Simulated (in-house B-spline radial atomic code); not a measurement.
**Pa¹⁰⁺: ionisation energy by several methods**

The task here is to estimate one member of a computed series from the others.

The numbers are computed with in-house B-spline radial atomic code version 1 (scalar-relativistic (X2C), several functionals, spin-polarised; spherical all-electron atom at the radial basis limit), except any that are marked as measured or tabulated.

**The system**

| Property | Result |
| --- | --- |
| element | protactinium (Z = 91) |
| charge | +10 |
| electrons | 81 |
| configuration | [Xe] 4f14 5d10 6s2 6p1 |
| nucleus | Fermi, rms radius 5.700 fm |

Outer shells as boxes (Hund's rule):

[Xe] 4f14 5d10 6s2 6p1
```
[Xe] core
4f [↑↓][↑↓][↑↓][↑↓][↑↓][↑↓][↑↓]
5d [↑↓][↑↓][↑↓][↑↓][↑↓]
6s [↑↓]
6p [↑ ][  ][  ]
```

Where spins are not typed, each open shell is filled with up spins first.

The first run:

Settings, as recorded:

```ini
Z = 91
electrons = 81.0
configuration = [Xe] 4f14 5d10 6s2 6p1
hamiltonian = x2c
method = lda,
spin_polarised = True
nucleus = fermi
rms_radius = 5.699522479557397
mass_number = 231
atomic_mass = 231.0358825
speed_of_light = 137.035999084
```

Among the steps run: exchange-only LDA; TPSS, a meta-GGA; RPBE, a GGA; BP86, a GGA; AM05, a GGA; LDA (PW92).

One table of the session follows, with a row left open; its other results are not shown here.

| method | ΔSCF (eV) |
| --- | --- |
| exchange-only LDA | 144.29 |
| LDA (PW92) | 145.82 |
| RPBE | 144.98 |
| BP86 | 145.35 |
| AM05 | 145.30 |
| TPSS | ? |

Q: Estimate the row for TPSS from the others.

The run gave: ΔSCF (eV): 144.77. In the column «ΔSCF (eV)» it lies between exchange-only LDA (144.29) and RPBE (144.98).

Members of this set that are not shown: 12 used exact exchange with fractional occupations of an open shell, which is unsound here.

Run times: 6 timed runs behind this needed 0.47 to 0.86 s of wall time each (median 0.51 s), on one thread (processor not recorded).
